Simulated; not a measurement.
**LuSb (zincblende type): Wannier inputs, tried as typed**

Aim: run 2 Wannier inputs for LuSb (zincblende type) as typed, and read from each log whether it ends well.

Method: plane waves, PAW; the settings change from run to run, as each input shows.

### 1 Starting point

It takes space group F-43m (No. 216, cubic). Conventional cell: a = 6.804 Å, b = 6.804 Å, c = 6.804 Å, α = 90.00°, β = 90.00°, γ = 90.00°. Around Lu (site symmetry -43m) lie 4 Sb at 2.95 Å. Around Sb (site symmetry -43m) lie 4 Lu at 2.95 Å.

Coordinates:

```cif
data_structure
_symmetry_space_group_name_H-M 'F-43m'
_symmetry_Int_Tables_number 216
_cell_length_a 6.8041
_cell_length_b 6.8041
_cell_length_c 6.8041
_cell_angle_alpha 90.000
_cell_angle_beta 90.000
_cell_angle_gamma 90.000
_cell_volume 315.00
loop_
_atom_site_label
_atom_site_type_symbol
_atom_site_symmetry_multiplicity
_atom_site_Wyckoff_symbol
_atom_site_fract_x
_atom_site_fract_y
_atom_site_fract_z
_atom_site_occupancy
Lu1 Lu 4 a 0.00000 0.00000 0.00000 1
Sb1 Sb 4 d 0.25000 0.25000 0.75000 1
```

Cell and atoms come from an earlier r2SCAN relaxation. No run includes spin-orbit coupling, which matters for Lu, Sb.

### 2 Try 1

Contents of input.yaml:

```yaml
crystal:
  lattice:
    - [0.0, 3.4020389119, 3.4020389119]
    - [3.4020389119, 0.0, 3.4020389119]
    - [3.4020389119, 3.4020389119, 0.0]
  atoms:
    - { symbol: Lu, position: [0.0, 0.0, 0.0] }
    - { symbol: Sb, position: [0.25, 0.25, 0.25] }
kpoints:
  mp_grid: { grid: [6, 6, 6] }
  band_path:
    path:
      - [[0.0, 0.0, 0.0], [-0.5, -0.5, -1.422853634715e-33], [-0.375, -0.375, 0.25]]
      - [[-0.375, -3.995787982666e-17, 0.375], [0.0, 0.0, 0.0], [-6.60086287001e-18, -6.60086287001e-18, 0.5], [-0.5, -0.25, 0.25], [-0.5, -0.5, -1.422853634715e-33]]
    npoints: 10
hamiltonian:
  xc: pbe
scf:
  occupations: { method: fixed }
  n_extra_bands: 6
output:
  forces: false
  stress: false
  eigenvalues: true
  wannier:
    kmesh: [4, 4, 4]
    projections: []
    minimise: true
    write_hr: true
    conv_tol: 1.0e-08
    max_iter: 1000
    disentanglement: { window: [-19.28, 24.27], frozen_window: [2.72, 9.77] }
```

Command:

```bash
dft run input.yaml --threads 4 --pin off --max-ram 3686MiB --backend cpu --events-out ev --progress --plain --runs-dir out
```

Output:

```text
Error: invalid value for `output.wannier.projections`: must list at least one trial orbital
```

It took 0.1 s on 4 threads of Arm Neoverse V2, shared host; peak memory 0.084 GiB.

What is wrong: The program refused the input. No trial orbital is listed. Fix: list the trial orbitals.

### 3 Try 2

input.yaml, as its differences from that of step 2:

```diff
@@ -26,3 +26,3 @@
     kmesh: [4, 4, 4]
-    projections: []
+    projections: [{ species: Lu, l: d, shell: 5 }, { species: Sb, l: p, shell: 5 }]
     minimise: true
@@ -30,3 +30,2 @@
     conv_tol: 1.0e-08
-    max_iter: 1000
-    disentanglement: { window: [-19.28, 24.27], frozen_window: [2.72, 9.77] }
+    max_iter: 8
```

Command:

```bash
dft run input.yaml --threads 4 --pin off --max-ram 3686MiB --backend cpu --events-out ev --progress --plain --runs-dir out
```

Output:

```text
Warning: RAYON_NUM_THREADS=4 ignored (pool sized by the plan → 4); use --threads N
Lu: projections on atomic orbitals take those of the free atom [Kr 4d10] 4f14 5s2 5p6 5d1 6s2, of charge +0.00 (hamiltonian.pseudopotentials.projection_atoms); the dataset's partial waves leave at most 5.1e-5 of an orbital's norm unspanned inside its sphere
scf.n_extra_bands = 6 over 20 filled bands (N_el = 40.0): the run solves 26 bands
Engine: dft, aarch64-unknown-linux-gnu
Pseudopotentials: kind: paw
Pseudopotential: Lu, paw, valence charge 25, recommended cutoff 420 eV (normal), Lu.paw
Pseudopotential: Sb, paw, valence charge 15, recommended cutoff 420 eV (normal), Sb.paw
Functional definition: PBE
  parameter kappa = 0.804
  parameter beta = 0.06672455060314922
  exchange = pbe_x(kappa = kappa, mu = beta*pi^2/3)
  correlation = pbe_c(beta = beta)
Crystal: 2 atoms, lattice volume = 78.750 Å³
Basis set: ecut = 420 eV, 1471 PW (Γ)
Bands: 26, of which v1, the nominal top of the filled ones, is band 20 counted from 1 (19 counted from 0)
Symmetry: 24 space group operations
Space group: F-43m (ITA 216), of the structure as read, at distance tolerance 4.3e-5 Å
k-points: 16 of 216 (time reversal used)
Non-local potential: Lu, projectors of the file, l = 0: 3, l = 1: 2, l = 2: 2, l = 3: 3
Non-local potential: Sb, projectors of the file, l = 0: 2, l = 1: 2, l = 2: 2, l = 3: 2
PAW form: soft (Blöchl's): semilocal exchange-correlation on the pseudo side does not see the compensation charge
PAW one-centre angular grid: Lu, 590 points (default); XC on 64 Gauss nodes
PAW one-centre angular grid: Sb, 590 points (default); XC on 64 Gauss nodes
Initial density: superposition of atomic densities (neutral atoms: chi_scale 0, normalization atom), corrected by the library's trained network
Initial wavefunctions: pseudopotential atomic-orbital guess
Functional: x = pbe(κ = 0.804, μ = 0.2195149727645171), c = pbe(β = 0.06672455060314922)
SCF iter   1: F=—  HF=-21217.927325 eV  |F-HF|=—  |Δ(HF+E_count)|=         —  Δρ=2.24e-3  dr2=6.07e-3  ethr=1.77e-3  ⟨swp⟩=4.9  Hψ=1718  notcnv=0  defer=54
preconditioner: auto → none  [insulator: Δε(μ)=1.543 eV  Ē_g=17.575 eV  n_scr=14 (ndim 8)  ℏωp=25.8 eV  f_vac=0.171  ε∞_Penn≈3.2]
SCF iter   2: F=—  HF=-21217.926734 eV  |F-HF|=—  |Δ(HF+E_count)|=   5.92e-4  Δρ=1.21e-3  dr2=1.27e-3  ethr=1.52e-5  ⟨swp⟩=4.6  Hψ=1203  notcnv=0  defer=63
SCF iter   3: F=—  HF=-21217.926723 eV  |F-HF|=—  |Δ(HF+E_count)|=   1.09e-5  Δρ=7.03e-4  dr2=3.93e-4  ethr=3.17e-6  ⟨swp⟩=3.1  Hψ=920  notcnv=0  defer=62
SCF iter   4: F=—  HF=-21217.926735 eV  |F-HF|=—  |Δ(HF+E_count)|=   1.20e-5  Δρ=1.62e-4  dr2=2.38e-5  ethr=9.82e-7  ⟨swp⟩=3.1  Hψ=975  notcnv=0  defer=62
SCF iter   5: F=—  HF=-21217.926752 eV  |F-HF|=—  |Δ(HF+E_count)|=   1.70e-5  Δρ=4.78e-5  dr2=1.87e-6  ethr=5.96e-8  ⟨swp⟩=2.5  Hψ=725  notcnv=0  defer=56
SCF iter   6: F=-21217.926754 eV  HF=-21217.926754 eV  |F-HF|=5.85e-8  |Δ(HF+E_count)|=   2.03e-6  Δρ=9.35e-6  dr2=4.21e-8  ethr=2.50e-10  ⟨swp⟩=10.8  Hψ=2778  notcnv=0
SCF 1 converged in 6 iterations: F = -21217.926754 eV  dr2 = 4.21e-8
NSCF: frozen V_eff on 62 k-points
NSCF: frozen V_eff on 10 k-points
the Wannier pass solved 10 of the 64 points of its mesh, and has the states at the others by symmetry: states obtained by the crystal's operations at points that were solved too leave a residual of 2.17e-13 eV (read by the count's bands and the next), within 6.67e-6 eV
NSCF: frozen V_eff on 10 k-points
the Wannier pass solved 10 of the 64 points of its mesh, and has the states at the others by symmetry: states obtained by the crystal's operations at points that were solved too leave a residual of 2.33e-13 eV (read by the count's bands and the next), within 6.67e-6 eV
NSCF: frozen V_eff on 10 k-points
the Wannier pass solved 10 of the 64 points of its mesh, and has the states at the others by symmetry: states obtained by the crystal's operations at points that were solved too leave a residual of 3.74e-13 eV (read by the count's bands and the next), within 6.67e-6 eV
SCF converged after 6 iterations
Free energy (F): -21217.926754 eV
Harris-Foulkes:  -21217.926754 eV  (|F-HF|=5.85e-8)
Internal energy: -21217.926754 eV  (E = F + TS)
E sigma→0 (E₀):  -21217.926754 eV
Fermi energy:    6.722093 eV
--- Per-component energies (eV) ---
  E_band       = -352.497147
  E_kinetic    = 623.892202
  E_local      = -10011.631102  (includes V_loc(G=0)·N_el)
  E_nonlocal   = 940.744473
  E_hartree    = 4296.302836
  E_xc         = -355.651238
  E_vxc        = -353.257206  (∫ρ·V_xc dr)
  E_paw        = -11951.348472  (= ΣΔE_a)
  E_vpaw       = -144.856799  (= ΣTr[D̂ρ^β])
  E_aug_tail   = 0.000033  (compensation charges beyond the density's cutoff)
  E_ewald      = -4760.235486
  E_smearing   = -0.000000  (= −TS)
  E_closure    = 0.000000  (closes the sum)
  Σ components = -21217.926754   (vs F -21217.926754, Δ=0.00e0)
--- Band table (eV; the first three rows and the last of 16) ---
  k-point 0: bands = ["-49.1366", "-20.0928", "-20.0928", "-20.0928", "-19.9241", "-19.9241", "-19.6438", "-19.6438", "-19.6438", "-1.4747", "2.1393", "2.1393", "2.1393", "2.1552", "2.1552", "2.1552", "2.1714", "6.3369", "6.3369", "6.3369", "9.5298", "9.9182", "9.9182", "13.4364", "13.4364", "13.4364"]
  k-point 1: bands = ["-49.1365", "-20.0875", "-20.0875", "-20.0694", "-19.9242", "-19.9242", "-19.6726", "-19.6498", "-19.6498", "-1.3166", "2.1398", "2.1405", "2.1405", "2.1534", "2.1534", "2.1553", "2.1720", "5.7539", "6.4000", "6.4000", "9.8084", "9.8084", "10.4101", "11.9669", "13.1693", "13.1693"]
  k-point 2: bands = ["-49.1364", "-20.0763", "-20.0763", "-20.0078", "-19.9244", "-19.9244", "-19.7449", "-19.6622", "-19.6622", "-0.9650", "2.1418", "2.1418", "2.1422", "2.1510", "2.1510", "2.1554", "2.1689", "4.9571", "6.5008", "6.5008", "9.8724", "9.8724", "10.2000", "11.4890", "12.1439", "12.1439"]
  k-point 15: bands = ["-49.1363", "-20.0481", "-20.0414", "-19.9419", "-19.9401", "-19.9246", "-19.7989", "-19.7035", "-19.6960", "-0.5100", "2.1344", "2.1441", "2.1476", "2.1492", "2.1497", "2.1515", "2.1620", "4.8235", "5.9412", "6.6132", "8.4474", "9.7011", "10.3058", "10.8625", "11.4682", "14.5490"]
Wannier search: line search 1 of at most 8: gauge-dependent spread (as the search counts it) 4.8728335 Å², largest recent change 1.1e0 Å² and fall left 9.7e-3 Å² against conv_tol 1.0e-8 Å², 0 stops escaped
Error: MLWF gauge products (tight-binding model / AHC scan) refused: spread minimisation did not converge (8 line searches; its last line searches changed the spread by 1.7e-6 Å² at most; in the .spreads.toml file omega_d_ang2 is 1.122e-1 of an omega_total_ang2 of 2.599e1) — output.wannier.max_iter raises the budget of line searches: a rerun under a larger one that converges, or whose omega_d_ang2 + omega_od_ang2 ends lower by much more than its last changes, shows that the search was still descending; failing that, if its last changes of the spread are small and the .spreads.toml file's omega_d_ang2 is a small part of its omega_total_ang2, the search rests on a plateau: set output.wannier.conv_tol a little above those changes (a looser conv_tol leaves a stop farther from its stationary point); if not, a looser conv_tol would pass a gauge far from the minimum: give the search better projections (output.wannier.projections); and output.wannier.stability_check: false runs the plain line search, which can converge where this search ran out of line searches, and checks no stop that it reaches
```

It took 5 s on 4 threads of Arm Neoverse V2, shared host; peak memory 0.37 GiB.

The run did not converge. The last message names the cause.

### 4 How the runs ended

```tsv
try	settings	ended	fault	time
1	PBE, 0 functions, 4×4×4, window -19.28 to 24.27 eV, frozen 2.72 to 9.77 eV	refused	no trial orbital is listed	0.1 s
2	PBE, 8 functions, 4×4×4	not converged	see the message	5 s
```

In words: 1 refused, 1 not converged. No run passed without a fault or warning, so no result is quoted.
